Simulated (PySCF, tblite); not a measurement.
# C₅H₁₁BO₂S: geometry, infrared bands and NMR shifts

Aim: predict the infrared bands and NMR shifts of C₅H₁₁BO₂S (`CCSB1OCCCO1`).

Programs: tblite 0.8.0 and PySCF 2.14.0, with density-fitted response routines of our own. Each step states its level of theory. These are calculated values for one molecule in the gas phase, unless marked as measured. Atoms are numbered from 0 throughout.

## Step 1: Starting geometry

20 atoms, charge 0, multiplicity 1; geometry from: force field or distance geometry start.

Bonds of the start (Å): C0–C1 1.53, C1–S2 1.83, S2–B3 1.91, B3–O4 1.45, O4–C5 1.41, C5–C6 1.51, C6–C7 1.53, C7–O8 1.38, O8–B3 1.45, C0–H9 1.11, C0–H10 1.12, C0–H11 1.09, C1–H12 1.10, C1–H13 1.10, C5–H14 1.11, C5–H15 1.08, C6–H16 1.09, C6–H17 1.10, C7–H18 1.12, C7–H19 1.12.

## Step 2: Geometry optimisation with GFN2-xTB

The job: settings as JSON, then the geometry in Å.

```
{"job": {"kind": "relax", "xc": "GFN2-xTB", "basis": "xTB"}, "charge": 0, "multiplicity": 1}
C      3.742300    -0.086100    -0.386000
C      2.529300     0.774800    -0.049100
S      1.471900    -0.067900     1.177300
B     -0.302300     0.193200     0.534100
O     -0.467400     0.312600    -0.902500
C     -1.585200    -0.479100    -1.226900
C     -2.738600     0.157100    -0.481500
C     -2.579700    -0.332500     0.962400
O     -1.387300     0.116300     1.487100
H      4.194300    -0.497700     0.537300
H      3.331800    -0.907700    -1.020900
H      4.445500     0.562400    -0.915800
H      1.970700     0.926600    -0.979300
H      2.842100     1.754200     0.354500
H     -1.367200    -1.467000    -0.763900
H     -1.754000    -0.589400    -2.285500
H     -3.720000    -0.130700    -0.872000
H     -2.566700     1.238500    -0.435100
H     -3.469300    -0.015100     1.559000
H     -2.595300    -1.451800     0.884400
```

The run is started by

```bash
$ OMP_NUM_THREADS=1 python probes_run.py task.json out
```

One launch serves the whole session: the jobs run in the order shown.

The program printed:

```text
step      E/eV     max force
  0    -788.85295    2.992
  1    -789.15214    1.622
  2    -789.34855    0.952
  3    -789.42019    0.821
  4    -789.54860    0.969
  5    -789.61807    0.808
  6    -789.69420    0.573
  7    -789.73638    0.577
  8    -789.78293    0.593
  9    -789.82353    0.450
 10    -789.86537    0.426
 11    -789.90461    0.496
 12    -789.94392    0.519
 13    -789.98118    0.459
 14    -790.00791    0.293
 15    -790.02108    0.214
 16    -790.02900    0.195
 17    -790.03692    0.200
 18    -790.04340    0.193
 19    -790.04782    0.158
 20    -790.05131    0.146
 21    -790.05499    0.127
 22    -790.05874    0.176
 23    -790.06173    0.144
 24    -790.06359    0.079
 25    -790.06488    0.080
 26    -790.06616    0.110
 27    -790.06768    0.128
 28    -790.06933    0.096
 29    -790.07106    0.097
 30    -790.07285    0.111
 31    -790.07480    0.167
 32    -790.07712    0.175
 33    -790.07991    0.145
 34    -790.08298    0.159
 35    -790.08593    0.129
 36    -790.08866    0.153
 37    -790.09151    0.127
 38    -790.09468    0.179
 39    -790.09800    0.180
 40    -790.10130    0.125
 41    -790.10459    0.129
 42    -790.10773    0.121
 43    -790.11019    0.105
 44    -790.11162    0.077
 45    -790.11237    0.066
 46    -790.11269    0.071
 47    -790.11322    0.076
 48    -790.11360    0.054
 49    -790.11427    0.046
 50    -790.11459    0.058
 51    -790.11529    0.063
 52    -790.11599    0.065
 53    -790.11690    0.069
 54    -790.11778    0.091
 55    -790.11858    0.088
 56    -790.11921    0.059
 57    -790.11979    0.062
 58    -790.12038    0.049
 59    -790.12096    0.073
 60    -790.12149    0.065
 61    -790.12201    0.051
 62    -790.12254    0.048
 63    -790.12308    0.068
 64    -790.12364    0.074
 65    -790.12429    0.076
 66    -790.12512    0.083
 67    -790.12596    0.064
 68    -790.12655    0.055
 69    -790.12693    0.049
 70    -790.12726    0.049
 71    -790.12763    0.046
 72    -790.12801    0.041
 73    -790.12836    0.046
 74    -790.12876    0.051
 75    -790.12930    0.070
 76    -790.12997    0.062
 77    -790.13052    0.044
 78    -790.13092    0.051
 79    -790.13128    0.046
 80    -790.13192    0.067
 81    -790.13281    0.074
 82    -790.13366    0.059
 83    -790.13423    0.050
 84    -790.13469    0.049
 85    -790.13515    0.047
 86    -790.13560    0.049
 87    -790.13592    0.031
 88    -790.13612    0.029
 89    -790.13629    0.028
 90    -790.13652    0.034
 91    -790.13676    0.038
 92    -790.13700    0.039
 93    -790.13726    0.042
 94    -790.13763    0.048
 95    -790.13818    0.054
 96    -790.13891    0.060
 97    -790.13971    0.058
 98    -790.14049    0.069
 99    -790.14111    0.066
100    -790.14164    0.051
101    -790.14210    0.059
102    -790.14264    0.056
103    -790.14327    0.058
104    -790.14389    0.080
105    -790.14428    0.037
106    -790.14452    0.033
107    -790.14475    0.033
108    -790.14491    0.030
109    -790.14507    0.020
110    -790.14516    0.020
111    -790.14526    0.021
112    -790.14536    0.026
113    -790.14547    0.022
114    -790.14555    0.016
115    -790.14561    0.017
116    -790.14566    0.018
117    -790.14574    0.026
118    -790.14585    0.030
119    -790.14597    0.034
120    -790.14612    0.033
121    -790.14636    0.038
122    -790.14684    0.049
123    -790.14756    0.058
124    -790.14845    0.081
125    -790.14898    0.106
126    -790.15004    0.083
127    -790.15096    0.069
128    -790.15288    0.105
129    -790.15413    0.070
130    -790.15506    0.060
131    -790.15558    0.048
132    -790.15582    0.079
133    -790.15638    0.046
134    -790.15691    0.026
135    -790.15720    0.035
136    -790.15736    0.025
137    -790.15742    0.016
138    -790.15748    0.014
139    -790.15752    0.016
140    -790.15757    0.016
141    -790.15761    0.014
142    -790.15764    0.011
143    -790.15766    0.010
144    -790.15768    0.007
```

Relaxation path: (not every step is listed)

```tsv
step	energy from step 0 (eV)	largest force (eV/Å)
0	0.0000	2.9921
1	-0.2992	1.6219
2	-0.4956	0.9525
3	-0.5672	0.8212
4	-0.6957	0.9691
5	-0.7651	0.8077
6	-0.8413	0.5728
7	-0.8834	0.5771
8	-0.9300	0.5932
21	-1.2020	0.1273
34	-1.2300	0.1585
47	-1.2603	0.0760
60	-1.2685	0.0645
73	-1.2754	0.0457
86	-1.2826	0.0486
99	-1.2882	0.0664
112	-1.2924	0.0261
125	-1.2960	0.1058
138	-1.3045	0.0143
139	-1.3046	0.0164
140	-1.3046	0.0160
141	-1.3047	0.0145
142	-1.3047	0.0110
143	-1.3047	0.0100
144	-1.3047	0.0072
```

Close pairs (by a distance rule), those that changed most:

```tsv
bond	before (Å)	after (Å)	change (Å)
S2–B3	1.905	1.809	-0.096
B3–O8	1.446	1.355	-0.091
B3–O4	1.451	1.362	-0.089
C7–O8	1.378	1.415	+0.037
C0–H10	1.117	1.087	-0.029
C7–H19	1.122	1.098	-0.024
C7–H18	1.117	1.094	-0.023
C0–H9	1.107	1.087	-0.020
```

The final coordinates are the input of the step that follows.

## Step 3: Vibrational analysis with GFN2-xTB

The job: settings as JSON, then the geometry in Å.

```
{"job": {"kind": "ir", "xc": "GFN2-xTB", "basis": "xTB"}, "charge": 0, "multiplicity": 1}
C      3.076817    -0.269250    -0.418141
C      2.507682     1.081568    -0.032953
S      1.384909     0.966851     1.420442
B     -0.112549     0.278929     0.673754
O     -0.135506     0.072845    -0.672199
C     -1.311275    -0.435793    -1.273316
C     -2.556942    -0.042274    -0.482698
C     -2.370105    -0.470128     0.971837
O     -1.154103     0.022406     1.501868
H      3.603625    -0.709545     0.424971
H      2.276987    -0.939911    -0.722298
H      3.772053    -0.155386    -1.248019
H      1.938776     1.520011    -0.849730
H      3.294810     1.765800     0.278113
H     -1.226142    -1.528699    -1.328558
H     -1.344235    -0.033623    -2.290688
H     -3.441685    -0.513747    -0.907901
H     -2.673271     1.042843    -0.521510
H     -3.171597    -0.077224     1.604636
H     -2.363395    -1.564994     1.049961
```

The program printed:

```text
mode    cm-1     km/mol
  1      49.1      1.61
  2      67.6      0.74
  3     122.0      0.08
  4     132.2      1.60
  5     155.7      0.93
  6     223.3      0.18
  7     255.0      1.17
  8     290.2      1.55
  9     335.3      0.68
 10     373.5      0.30
 11     456.3      8.58
 12     491.9     65.41
 13     544.5     11.05
 14     678.1      1.05
 15     729.0     16.07
 16     789.2      6.19
 17     892.9      0.74
 18     900.0      0.06
 19     938.1      4.13
 20     960.1     14.43
 21    1016.3     20.43
 22    1025.0     37.53
 23    1036.5     32.14
 24    1083.8      7.45
 25    1092.6     17.39
 26    1120.2     10.64
 27    1149.4    460.27
 28    1167.0    130.09
 29    1188.1     10.94
 30    1224.5    184.50
 31    1228.5      2.09
 32    1240.7      4.47
 33    1253.2     43.40
 34    1320.2     13.06
 35    1330.1      9.28
 36    1337.4     74.03
 37    1398.0      5.02
 38    1440.3      0.12
 39    1457.0      2.86
 40    1471.4      2.40
 41    1480.1      0.60
 42    1485.3      5.28
 43    1494.8      1.91
 44    2895.5      4.08
 45    2900.0     79.44
 46    2943.9     39.15
 47    2945.6     34.36
 48    2988.6     34.21
 49    3006.0      7.59
 50    3009.1      6.23
 51    3010.6     36.83
 52    3020.3     35.31
 53    3044.1     23.02
 54    3046.0     15.74
```

Hardware: 1 thread of Arm Neoverse V1, shared host.

The strongest bands and the atoms that carry them (share of the mass-weighted mode):

```tsv
cm⁻¹	km/mol	atoms
492	65.4	B3 69 %
1149	460.3	O4 30 %, B3 22 %, C5 17 %, O8 12 %
1167	130.1	B3 19 %, H17 18 %, H16 17 %, C7 11 %
1224	184.5	B3 24 %, H16 20 %, O8 12 %
1253	43.4	H13 39 %, H12 30 %, C1 17 %
1337	74.0	H14 23 %, H19 15 %, H17 15 %
2900	79.4	H14 62 %, H19 26 %
2944	39.1	H15 89 %
```

## Step 4: NMR shieldings: PBE0/pcSseg-1

Settings changed since step 3:

```diff
@@ -1,2 +1,2 @@
-{"job": {"kind": "ir", "xc": "GFN2-xTB", "basis": "xTB"}, "charge": 0, "multiplicity": 1}
+{"job": {"kind": "nmr", "xc": "PBE0", "basis": "pcSseg-1"}, "charge": 0, "multiplicity": 1}
 C      3.076817    -0.269250    -0.418141
```

With the program's defaults for keys left out, this is: GIAO PBE0/pcSseg-1 NMR shielding, non-relativistic, gas phase.

The program printed:

```text
coarse grid: 17136 points
cycle   1  E = -769.9454564208  dE =  1.235e+00  |g| = 7.826e-01  |ddm| = 3.887e+00
cycle   2  E = -769.8510722076  dE =  9.438e-02  |g| = 1.085e+00  |ddm| = 1.319e+00
cycle   3  E = -770.0596146901  dE = -2.085e-01  |g| = 9.758e-02  |ddm| = 8.044e-01
cycle   4  E = -770.0614522814  dE = -1.838e-03  |g| = 3.433e-02  |ddm| = 1.060e-01
cycle   5  E = -770.0617219731  dE = -2.697e-04  |g| = 6.380e-03  |ddm| = 3.386e-02
cycle   6  E = -770.0617308280  dE = -8.855e-06  |g| = 2.120e-03  |ddm| = 8.336e-03
final grid: 160504 points
cycle   7  E = -770.1374837217  dE = -4.141e-05  |g| = 1.422e-02  |ddm| = 3.162e-02
cycle   8  E = -770.1374465713  dE =  3.715e-05  |g| = 1.959e-02  |ddm| = 2.398e-02
cycle   9  E = -770.1375261467  dE = -7.958e-05  |g| = 1.411e-03  |ddm| = 1.437e-02
cycle  10  E = -770.1375265583  dE = -4.116e-07  |g| = 2.917e-04  |ddm| = 1.347e-03
cycle  11  E = -770.1375265731  dE = -1.481e-08  |g| = 1.092e-04  |ddm| = 2.676e-04
cycle  12  E = -770.1375265749  dE = -1.851e-09  |g| = 4.008e-05  |ddm| = 9.251e-05
cycle  13  E = -770.1375265753  dE = -3.247e-10  |g| = 6.803e-06  |ddm| = 3.808e-05
converged SCF energy = -770.1375265753

GIAO shielding tensors (ppm)
atom      isotropic    diamagn.    paramagn.     s11        s22        s33       span
  0 C      165.982     248.134     -82.152    147.230    163.298    187.418     40.187
  1 C      158.154     251.854     -93.699    141.051    159.495    173.917     32.866
  2 S      550.923    1060.454    -509.531    421.876    544.778    686.115    264.239
  3 B       71.651     198.305    -126.654     52.759     72.530     89.662     36.902
  4 O      225.154     397.855    -172.701    123.359    213.499    338.605    215.246
  5 C      120.877     240.996    -120.119    101.683    105.566    155.383     53.699
  6 C      155.425     252.917     -97.492    148.054    155.240    162.981     14.927
  7 C      120.963     241.450    -120.487    101.942    106.159    154.789     52.847
  8 O      223.107     394.585    -171.478    112.042    220.789    336.490    224.449
  9 H       30.589      29.783       0.806     26.628     28.636     36.501      9.873
 10 H       30.347      31.946      -1.600     24.920     31.802     34.319      9.399
 11 H       30.540      28.265       2.276     25.753     27.090     38.779     13.026
 12 H       28.907      33.120      -4.213     24.343     28.278     34.099      9.756
 13 H       29.569      30.496      -0.927     23.220     28.235     37.252     14.032
 14 H       27.454      29.783      -2.329     22.615     26.491     33.257     10.642
 15 H       27.364      28.952      -1.588     22.346     27.086     32.661     10.315
 16 H       30.154      28.300       1.853     26.411     27.027     37.024     10.613
 17 H       29.614      30.533      -0.919     26.318     27.556     34.966      8.648
 18 H       27.334      27.143       0.192     22.487     26.495     33.021     10.534
 19 H       27.449      28.735      -1.286     22.896     26.070     33.381     10.484
```

It took 46 s on 1 thread of Arm Neoverse V1, shared host; peak memory 1 GiB.

The references, computed at this level on geometries of the same kind, shield at (ppm): 1H TMS 31.72, 13C TMS 186.9, 17O H2O 336.1, 11B BF3·OEt2 100.1, 33S CS2 504. Their shielding less the atom's gives the shift. The references are single molecules in the gas phase, so shifts against H2O, NH3, PH3, H3PO4 or CFCl3 are not on the usual liquid scales and can be off by tens of ppm. Atoms listed in one row are averaged.

```tsv
atoms	environment	σ (ppm)	δ (ppm)	δ scaled to CDCl3
C5, C7	sp3 CH2 bonded to O	120.9	66.0	62.5
C6	sp3 CH2 in a ring	155.4	31.5	28.8
C1	sp3 CH2 bonded to S	158.2	28.8	21.8
C0	methyl carbon	166.0	20.9	18.5
H14, H15, H18, H19	hydrogen on an sp3 CH2 bonded to O	27.40	4.32	4.17
H12, H13	hydrogen on an sp3 CH2 bonded to S	29.24	2.48	2.44
H16, H17	hydrogen on an sp3 CH2 in a ring	29.88	1.83	1.83
H9, H10, H11	hydrogen on a methyl carbon	30.49	1.23	1.26
S2	sulfur bonded to C, B	551	-47	–
B3	boron bonded to 2 O, S, in a 6-membered ring	71.7	28.4	–
O4, O8	oxygen bonded to C, B, in a 6-membered ring	224.1	111.9	–
```

The scaled column applies a straight-line fit of computed shieldings to shifts measured in CDCl3, with any fitted terms for Cl, Br or S neighbours (root-mean-square error 0.16 ppm for H, 1.9 ppm for C).

The run also stored atomic charges by several schemes (e):

```tsv
atoms	Mulliken	IAO	Hirshfeld	ESP fit
C0	-0.27	-0.42	-0.13	-0.30
C1	-0.36	-0.32	-0.07	0.13
S2	-0.22	0.02	-0.07	-0.39
B3	0.63	0.33	0.19	0.47
O4, O8	-0.51	-0.41	-0.18	-0.28
C5, C7	0.08	-0.05	0.01	0.00
C6	-0.33	-0.30	-0.08	-0.06
```

Mayer bond orders: C0–C1 1.03, C1–S2 1.01, S2–B3 1.06, B3–O4 1.10, O4–C5 0.88, C5–C6 1.04, C6–C7 1.04, C7–O8 0.88, O8–B3 1.16.

Ring of atoms B3, O4, C5, C6, C7, O8: NICS(0) -1.5, NICS(1) -1.3, NICS(1)zz 1.6 ppm (means of both faces).

## Step 5: Outcome

| quantity | value |
| --- | --- |
| strongest single infrared mode (GFN2-xTB) | 1149 cm⁻¹, 460 km/mol |
| zero-point energy (GFN2-xTB) | 101.8 kcal/mol |
| 13C shifts against TMS (PBE0/pcSseg-1, means over atoms taken as alike) | 66.0, 31.5, 28.8, 20.9 ppm |
| 1H shifts against TMS (PBE0/pcSseg-1, means over atoms taken as alike) | 4.32, 2.48, 1.83, 1.23 ppm |
| 33S shifts against CS2 (PBE0/pcSseg-1) | -47 ppm |
| 11B shifts against BF3·OEt2 (PBE0/pcSseg-1) | 28.4 ppm |
| 17O shifts against H2O (PBE0/pcSseg-1, means over atoms taken as alike) | 111.9 ppm |

In words: The optimisation took 144 steps and gained 1.305 eV; among the close pairs (by a distance rule), S2–B3 changed most, from 1.905 to 1.809 Å. No mode is imaginary among the 54: a minimum at this level. The strongest single mode, at 1149 cm⁻¹, is spread over several atoms, O4, B3, C5, O8 among them. Unscaled tight-binding wavenumbers are off by several per cent, some by more. Its intensities can rank the bands wrongly. The most deshielded hydrogen is H14, H15, H18, H19 (mean) (hydrogen on an sp3 CH2 bonded to O), at 4.32 ppm: its carbon carries O, hence the downfield position. At PBE0/pcSseg-1: Shielding is most anisotropic at S2 (span 264 ppm, paramagnetic term -510 ppm).
